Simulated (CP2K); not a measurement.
# Si2PH6Cl (SMILES [SiH3][SiH](P)Cl), step by step

Aim: a geometry optimisation (PM3), then a short trajectory (PM3) of Si2PH6Cl. 

The calculation is run with CP2K 2026.2.

2 further runs of the same task are left out: 1 that didn't finish, 1 set aside as unsound or not needed.

### Step 1. The structure to begin with

The species is Si2PH6Cl (10 atoms), meant as a singlet with charge 0. As SMILES, `[SiH3][SiH](P)Cl`. The shape is that of a GFN2-xTB optimisation. This is one conformer, not always the lowest. The run starts from this shape.

Bond lengths: Si1–Si2 2.336 Å, Si2–P3 2.253 Å, Si2–Cl4 2.039 Å, Si1–H5 1.467 Å, Si1–H6 1.466 Å, Si1–H7 1.463 Å, Si2–H8 1.471 Å, P3–H9 1.385 Å, P3–H10 1.383 Å. Some angles: Si1–Si2–P3 116.8°, Si1–Si2–Cl4 110.5°, P3–Si2–Cl4 105.3°, Si1–Si2–H8 114.4°, P3–Si2–H8 103.8°, Cl4–Si2–H8 105.0°, Si2–Si1–H5 112.0°, Si2–Si1–H6 109.8°, Si2–Si1–H7 112.3°, Si2–P3–H9 95.3°.

### Step 2. A structure relaxation at PM3 (run 1)

Contents of molecule.pdb:

```
HETATM    1 Si   MOL A   1      -1.054   1.192   0.282  1.00  0.00          SI
HETATM    2 Si   MOL A   1      -0.059  -0.670  -0.719  1.00  0.00          SI
HETATM    3 P    MOL A   1       1.946  -1.307   0.087  1.00  0.00           P
HETATM    4 Cl   MOL A   1      -1.259  -2.308  -0.529  1.00  0.00          CL
HETATM    5 H    MOL A   1      -1.280   0.990   1.717  1.00  0.00           H
HETATM    6 H    MOL A   1      -0.174   2.357   0.147  1.00  0.00           H
HETATM    7 H    MOL A   1      -2.341   1.528  -0.326  1.00  0.00           H
HETATM    8 H    MOL A   1       0.172  -0.533  -2.165  1.00  0.00           H
HETATM    9 H    MOL A   1       1.580  -1.222   1.420  1.00  0.00           H
HETATM   10 H    MOL A   1       2.468  -0.026   0.086  1.00  0.00           H
END
```

Contents of molecule.inp:

```
&GLOBAL
 PROJECT molecule
 RUN_TYPE GEO_OPT
 PRINT_LEVEL LOW
&END GLOBAL

&FORCE_EVAL
 METHOD QUICKSTEP
 &DFT
  ! Quickstep
  &QS
   METHOD PM3
   EPS_DEFAULT 1.0E-10
   &SE
    &COULOMB
     CUTOFF [angstrom] 50
     RC_RANGE [angstrom] 0
    &END COULOMB
    &EXCHANGE
     CUTOFF [angstrom] 50
     RC_RANGE [angstrom] 0
    &END EXCHANGE
   &END SE
  &END QS
  ! no periodic images
  &POISSON
   PERIODIC NONE
   POISSON_SOLVER ANALYTIC
  &END POISSON
  ! SCF settings
  &SCF
   SCF_GUESS ATOMIC
   EPS_SCF 1.0E-06
   MAX_SCF 100
   ADDED_MOS 2
   &DIAGONALIZATION
    ALGORITHM STANDARD
   &END DIAGONALIZATION
   &MIXING
    METHOD DIRECT_P_MIXING
    ALPHA 0.4
   &END MIXING
  &END SCF
  &PRINT
   &MOMENTS
    PERIODIC F
    REFERENCE COM
    MAX_MOMENT 1
   &END MOMENTS
   &MULLIKEN OFF
   &END MULLIKEN
   &HIRSHFELD OFF
   &END HIRSHFELD
  &END PRINT
 &END DFT
 ! structure
 &SUBSYS
  ! vacuum box
  &CELL
   ABC 20.8 20.7 19.9
   PERIODIC NONE
  &END CELL
  &TOPOLOGY
   COORD_FILE_NAME molecule.pdb
   COORD_FILE_FORMAT PDB
   CONN_FILE_FORMAT OFF
   &CENTER_COORDINATES
   &END CENTER_COORDINATES
  &END TOPOLOGY
 &END SUBSYS
&END FORCE_EVAL

! ionic moves
&MOTION
 &GEO_OPT
  OPTIMIZER BFGS
  MAX_ITER 100
  MAX_FORCE 4.5E-04
  RMS_FORCE 3.0E-04
 &END GEO_OPT
 ! extra output
 &PRINT
  &TRAJECTORY
   &EACH
    GEO_OPT 1
   &END EACH
  &END TRAJECTORY
  &FORCES ON
   &EACH
    GEO_OPT 1
   &END EACH
  &END FORCES
  &RESTART OFF
  &END RESTART
  &RESTART_HISTORY OFF
  &END RESTART_HISTORY
 &END PRINT
&END MOTION
```

Launch:

```
$ OMP_NUM_THREADS=1 cp2k.psmp molecule.inp > molecule.out
```

The program printed (excerpt; [...] marks lines left out):

```text
CP2K| version string:                                       CP2K version 2026.2
[...]
 GLOBAL| Method name                                                        CP2K
[...]
 GLOBAL| Run type                                                        GEO_OPT
[...]
                             - Atoms:                                         10
[...]
                             - Spherical basis functions:                     22
[...]
 Number of electrons:                                                         26
[...]
     1 P_Mix/Diag. 0.40E+00    0.0     0.92602054       -20.6197336706 -2.06E+01
[...]
  *** SCF run converged in    18 steps ***
[...]
 ENERGY| Total FORCE_EVAL ( QS ) energy [hartree]            -24.831649835228731
[...]
 OPT| Step number                                                              0
[...]
 OPT| Total energy [hartree]                                      -24.8316498352
[...]
 OPT| Step number                                                             22
[...]
 OPT| Total energy [hartree]                                      -24.8387883667
[...]
 OPT| Step number                                                             23
[...]
 OPT| Total energy [hartree]                                      -24.8387888122
[...]
 ***                    GEOMETRY OPTIMIZATION COMPLETED                      ***
[...]
     8 DIIS/Diag.  0.20E-06    0.0     0.00000029       -24.8387888122 -4.82E-12
  *** SCF run converged in     8 steps ***
  Core-core repulsion energy [eV]:                           1167.05498350422408
  Core Hamiltonian energy [eV]:                              -965.52232282556372
  Two-electron integral energy [eV]:                        -1754.86095515921602
  Electronic energy [eV]:                                   -1842.95280040517173
  Total energy [eV]:                                         -675.89781690094765
  Atomic reference energy [eV]:                               674.66123443268452
  Heat of formation [kcal/mol]:                               -28.51627141680995
[...]
 SE_DIPOLE| Moment [Debye]         -1.19398173      -2.18726301      -0.61202479
 SE_DIPOLE| Derivative [a.u.]       0.00000000       0.00000000       0.00000000
 ENERGY| Total FORCE_EVAL ( QS ) energy [hartree]            -24.838788812208726
[...]
```

It took 0.54 s on 1 thread of Arm Neoverse V2, shared host.

Step by step:

| step | energy from the first frame kept (eV) | largest force (eV/Å) |
| --- | --- | --- |
| 1 | 0.0000 | 0.6526 |
| 2 | -0.0322 | 0.2767 |
| 3 | -0.0442 | 0.1549 |
| 4 | -0.0489 | 0.0916 |
| 5 | -0.0516 | 0.0731 |
| 6 | -0.0525 | 0.0556 |
| 7 | -0.0531 | 0.0308 |
| 8 | -0.0538 | 0.0440 |
| 9 | -0.0545 | 0.0599 |
| 10 | -0.0550 | 0.0587 |
| 11 | -0.0553 | 0.0355 |
| 12 | -0.0556 | 0.0272 |
| 13 | -0.0558 | 0.0229 |
| 14 | -0.0559 | 0.0287 |
| 15 | -0.0560 | 0.0273 |
| 16 | -0.0562 | 0.0213 |
| 17 | -0.0563 | 0.0189 |
| 18 | -0.0564 | 0.0161 |
| 19 | -0.0564 | 0.0128 |
| 20 | -0.0564 | 0.0109 |
| 21 | -0.0565 | 0.0096 |
| 22 | -0.0565 | 0.0096 |
| 23 | -0.0565 | 0.0078 |
| 24 | -0.0565 | 0.0078 |

After the run. Bond lengths: Si1–Si2 2.416 Å, Si2–P3 2.251 Å, Si2–Cl4 2.100 Å, Si1–H5 1.488 Å, Si1–H6 1.487 Å, Si1–H7 1.487 Å, Si2–H8 1.490 Å, P3–H9 1.333 Å, P3–H10 1.336 Å. Some angles: Si1–Si2–P3 115.4°, Si1–Si2–Cl4 108.3°, P3–Si2–Cl4 112.2°, Si1–Si2–H8 106.6°, P3–Si2–H8 107.1°, Cl4–Si2–H8 106.7°, Si2–Si1–H5 111.5°, Si2–Si1–H6 108.6°, Si2–Si1–H7 110.5°, Si2–P3–H9 103.8°.

[end of part 1 of 2]
